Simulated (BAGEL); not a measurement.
# CH2FNSi (SMILES FC1=N[SiH2]1): a chain of runs

We compute the energy (HF/cc-pVDZ), then the energy (NEVPT2(2,2)/cc-pVDZ), then a single-point energy (CASPT2(2,2)/cc-pVDZ) of CH2FNSi. 

Program for the calculation: BAGEL 1.2.2.

2 further runs of the same task are left out: 2 set aside as unsound or not needed.

### 1 The molecule

CH2FNSi: 6 atoms, total charge 0, spin state singlet. SMILES: `FC1=N[SiH2]1`. The F1–C2 distance was set to 1.773 Å, away from the relaxed value.

Bond lengths: C2–N3 1.261 Å, C2–Si4 1.766 Å, N3–Si4 1.801 Å, Si4–H5 1.477 Å, Si4–H6 1.477 Å. Angles: C2–N3–Si4 67.8°, N3–C2–Si4 70.8°, C2–Si4–N3 41.4°, C2–Si4–H5 122.2°, C2–Si4–H6 122.2°, N3–Si4–H5 118.8°, N3–Si4–H6 118.8°, H5–Si4–H6 113.7°. A long bond or contact: F1–C2 1.773 Å.

### 2 A single-point energy at HF/cc-pVDZ (density fitting with svp-jkfit) (run 1)

calc.json

```json
{ "bagel": [

{
  "title": "molecule",
  "basis": "cc-pvdz.json",
  "df_basis": "svp-jkfit",
  "geometry": [
    { "atom": "F", "xyz": [  3.29124150, -3.56369844,  1.95165812 ] },
    { "atom": "C", "xyz": [  0.96942950, -1.54088268,  0.63041264 ] },
    { "atom": "N", "xyz": [ -1.17937807, -2.09929675, -0.23527090 ] },
    { "atom": "Si", "xyz": [ -0.53743811,  1.23701472, -0.44200694 ] },
    { "atom": "H", "xyz": [  0.00321253,  2.34968546, -2.94324844 ] },
    { "atom": "H", "xyz": [ -1.86572660,  2.97197228,  1.29370650 ] }
  ]
},
{
  "title": "hf"
},
{
  "title": "print",
  "file": "orbitals.molden",
  "orbitals": true
}

]}
```

The basis set cc-pVDZ is read from a file made from the Basis Set Exchange's data (not shown).

The run is started by

```bash
$ BAGEL_NUM_THREADS=1 BAGEL calc.json > calc.out
```

The log of the run:

```text
* using 1 threads per process

  ===============================================================
  ===============================================================

  *** Geometry ***

  { "atom" : "F", "xyz" : [      3.291241,     -3.563698,      1.951658 ] },
  { "atom" : "C", "xyz" : [      0.969430,     -1.540883,      0.630413 ] },
  { "atom" : "N", "xyz" : [     -1.179378,     -2.099297,     -0.235271 ] },
  { "atom" : "Si", "xyz" : [     -0.537438,      1.237015,     -0.442007 ] },
  { "atom" : "H", "xyz" : [      0.003213,      2.349685,     -2.943248 ] },
  { "atom" : "H", "xyz" : [     -1.865727,      2.971972,      1.293707 ] },

  Number of auxiliary basis functions:      393

  Since a DF basis is specified, we compute 2- and 3-index integrals:
    o Being stored without compression. Storage requirement is 0.015 GB

  Number of basis functions:       70
  Number of electrons      :       38

    * METHOD: MOLECULE                             0.14

  *** RHF ***

  === Nuclear Repulsion ===
   136.2231049462

      * DIIS with orbital gradients will be used.

  === RHF iteration (cc-pvdz.json) ===
      0       -481.45479326          0.01902909           0.04
      1       -481.56075592          0.01701703           0.04
      2       -481.70510117          0.00212514           0.04
[... 14 lines of this table left out ...]
     17       -481.71091938          0.00000001           0.04
    * SCF iteration converged.

    * Permanent dipole moment:
           (    0.935199,    -2.083487,     0.718420) a.u.

    * METHOD: HF                                   0.76

    * METHOD: PRINT                                0.01

  ===============================================================
```

Wall time 1.1 s (1 thread of Arm Neoverse V1, shared host); peak memory 0.14 GiB.

### 3 A single-point energy at NEVPT2(2,2)/cc-pVDZ (density fitting with svp-jkfit) (run 2)

nevpt2.json

```json
{ "bagel" : [

{
  "title" : "molecule",
  "basis" : "cc-pvdz.json",
  "df_basis" : "svp-jkfit",
  "angstrom" : false,
  "geometry" : [
    { "atom" : "F", "xyz" : [     3.29124150,    -3.56369844,     1.95165812 ] },
    { "atom" : "C", "xyz" : [     0.96942950,    -1.54088268,     0.63041264 ] },
    { "atom" : "N", "xyz" : [    -1.17937807,    -2.09929675,    -0.23527090 ] },
    { "atom" : "Si", "xyz" : [    -0.53743811,     1.23701472,    -0.44200694 ] },
    { "atom" : "H", "xyz" : [     0.00321253,     2.34968546,    -2.94324844 ] },
    { "atom" : "H", "xyz" : [    -1.86572660,     2.97197228,     1.29370650 ] }
  ]
},

{
  "title" : "hf"
},

{
  "title" : "casscf",
  "nstate" : 1,
  "nact" : 2,
  "nclosed" : 18,
  "active" : [9, 24],
  "maxiter" : 200,
  "natocc" : true
},

{
  "title" : "nevpt2",
  "nstate" : 1,
  "nact" : 2,
  "nclosed" : 18,
  "active" : [9, 24],
  "maxiter" : 200,
  "natocc" : true,
  "ncore" : 8
},

{
  "title" : "print",
  "file" : "orbitals.molden",
  "orbitals" : true
}

]}
```

The basis set cc-pVDZ is read from a file made from the Basis Set Exchange's data (not shown).

The run is started by

```bash
$ BAGEL_NUM_THREADS=1 BAGEL nevpt2.json > nevpt2.out
```

The log of the run:

```text
* using 1 threads per process

  ===============================================================
  ===============================================================

  *** Geometry ***

[... 30 lines left out ...]
    * SCF iteration converged.
[... 1 line left out ...]
    * Permanent dipole moment:
[... 27 lines left out ...]
    * Second-order optimization converged. *
[... 9 lines left out ...]
     * ci vector, state   0, <S^2> = 0.0000
[... 3 lines left out ...]
    * METHOD: CASSCF                               5.66

    * freezing 8 orbitals

  === DF-NEVPT2 calculation ===

    * 3-index integral transformation done
    * assembly done

      NEVPT2 correlation energy:   -0.5367920183      0.10

          (+0)     -0.3972187572
          (+0)'    -0.0492810492
          (+1)     -0.0305842962
          (+1)'    -0.0000000000
          (+2)     -0.0017966884
          (-1)     -0.0541821894
          (-1)'     0.0000000000
          (-2)     -0.0037290379

      NEVPT2 total energy:       -482.2901498387

    * METHOD: NEVPT2                               0.17

    * METHOD: PRINT                                0.01

  ===============================================================
```

Run time: 6.9 s. Hardware: 1 thread of Arm Neoverse V1, shared host; peak memory 0.14 GiB.

### 4 The energy at CASPT2(2,2)/cc-pVDZ (density fitting with svp-jkfit) (run 3)

job.json

```json
{ "bagel" : [

{
  "title" : "molecule",
  "basis" : "cc-pvdz.json",
  "df_basis" : "svp-jkfit",
  "angstrom" : false,
  "geometry" : [
    { "atom" : "F", "xyz" : [     3.29124150,    -3.56369844,     1.95165812 ] },
    { "atom" : "C", "xyz" : [     0.96942950,    -1.54088268,     0.63041264 ] },
    { "atom" : "N", "xyz" : [    -1.17937807,    -2.09929675,    -0.23527090 ] },
    { "atom" : "Si", "xyz" : [    -0.53743811,     1.23701472,    -0.44200694 ] },
    { "atom" : "H", "xyz" : [     0.00321253,     2.34968546,    -2.94324844 ] },
    { "atom" : "H", "xyz" : [    -1.86572660,     2.97197228,     1.29370650 ] }
  ]
},

{ "title" : "hf", "charge" : 0 },

{ "title" : "casscf", "nstate" : 1, "nact" : 2, "nclosed" : 18, "charge" : 0, "active" : [9, 24], "maxiter" : 200, "natocc" : true },

{ "title" : "print", "file" : "orbitals.molden", "orbitals" : true },

{ "title" : "smith", "method" : "caspt2", "ms" : true, "xms" : true, "sssr" : true, "shift" : 0.2, "shift_imag" : true, "ncore" : 8 }

]}
```

The basis set cc-pVDZ is read from a file made from the Basis Set Exchange's data (not shown).

The run is started by

```bash
$ BAGEL_NUM_THREADS=1 BAGEL job.json > job.out
```

The log of the run:

```text
* using 1 threads per process

  ===============================================================
  ===============================================================

  *** Geometry ***

[... 32 lines left out ...]
    * Permanent dipole moment:
[... 37 lines left out ...]
     * ci vector, state   0, <S^2> = 0.0000
[... 21 lines left out ...]
       #      aibj      arbs      arbi      airj      risj      airs      arst      rist         Etot      error   time
[... 10 lines left out ...]
      ------------------------------------------------------------------------------------------------------------------

    * CASPT2 energy : state  0     -482.2947118668
        w/o shift correction       -482.2915785147
        reference weight              0.8453733860

    * METHOD: SMITH                                0.42

  ===============================================================
```

It took 7.5 s on 1 thread of Arm Neoverse V1, shared host; peak memory 0.14 GiB.

### 5 Summary of results

| quantity | value |
| --- | --- |
| run 1, HF/cc-pVDZ: total energy | -481.71092 Eh |
| run 1, HF/cc-pVDZ: dipole moment | 6.09 D |
| run 1, HF/cc-pVDZ: HOMO energy | -11.21 eV |
| run 1, HF/cc-pVDZ: LUMO energy | 0.87 eV |
| run 1, HF/cc-pVDZ: HOMO–LUMO gap | 12.08 eV |
| run 2, NEVPT2(2,2)/cc-pVDZ: total energy | -482.29015 Eh |
| run 3, CASPT2(2,2)/cc-pVDZ: total energy | -482.29471 Eh |
